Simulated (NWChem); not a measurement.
# ethylene glycol (C$_{2}$H$_{6}$O$_{2}$); SMILES OCCO

```xyz
10

O     -0.5854    -1.2983    -0.1735
C      0.6018    -0.6786     0.2661
C      0.5721     0.7317    -0.2799
O     -0.5727     1.4075     0.1481
H     -0.7204    -2.1096     0.3237
H      0.6459    -0.6349     1.3716
H      1.5061    -1.2094    -0.0924
H      1.4554     1.2877     0.0732
H      0.6346     0.6835    -1.3872
H     -1.3008     0.7902    -0.0032
```
Atoms are numbered in this order, from 1.

Results from NWChem. Pople sets run with spherical d functions. Structure relaxed at the PBE0/def2-SVP level.

### Question
Taking B3LYP/aug-cc-pVTZ as the yardstick, which of these has the fewest basis functions while keeping “highest occupied level (eV)” within 0.2 eV of it: B3LYP/3-21G; B3LYP/def2-SVPD; B3LYP/def2-TZVP; B3LYP/STO-3G; B3LYP/6-31G*; B3LYP/6-31+G*; B3LYP/6-311++G**; B3LYP/def2-SVP?

### Answer
B3LYP/6-31+G* (a larger set in the list lies outside the tolerance).
```tsv
level	basis functions	highest occupied level (eV)
B3LYP/STO-3G	26	-3.59
B3LYP/3-21G	48	-6.49
B3LYP/6-31G*	68	-7.00
B3LYP/6-31+G*	84	-7.49
B3LYP/def2-SVP	86	-7.12
B3LYP/6-311++G**	130	-7.55
B3LYP/def2-SVPD	134	-7.59
B3LYP/def2-TZVP	160	-7.46
B3LYP/aug-cc-pVTZ	322	-7.56
```

The yardstick is one finite set, not the basis-set limit.
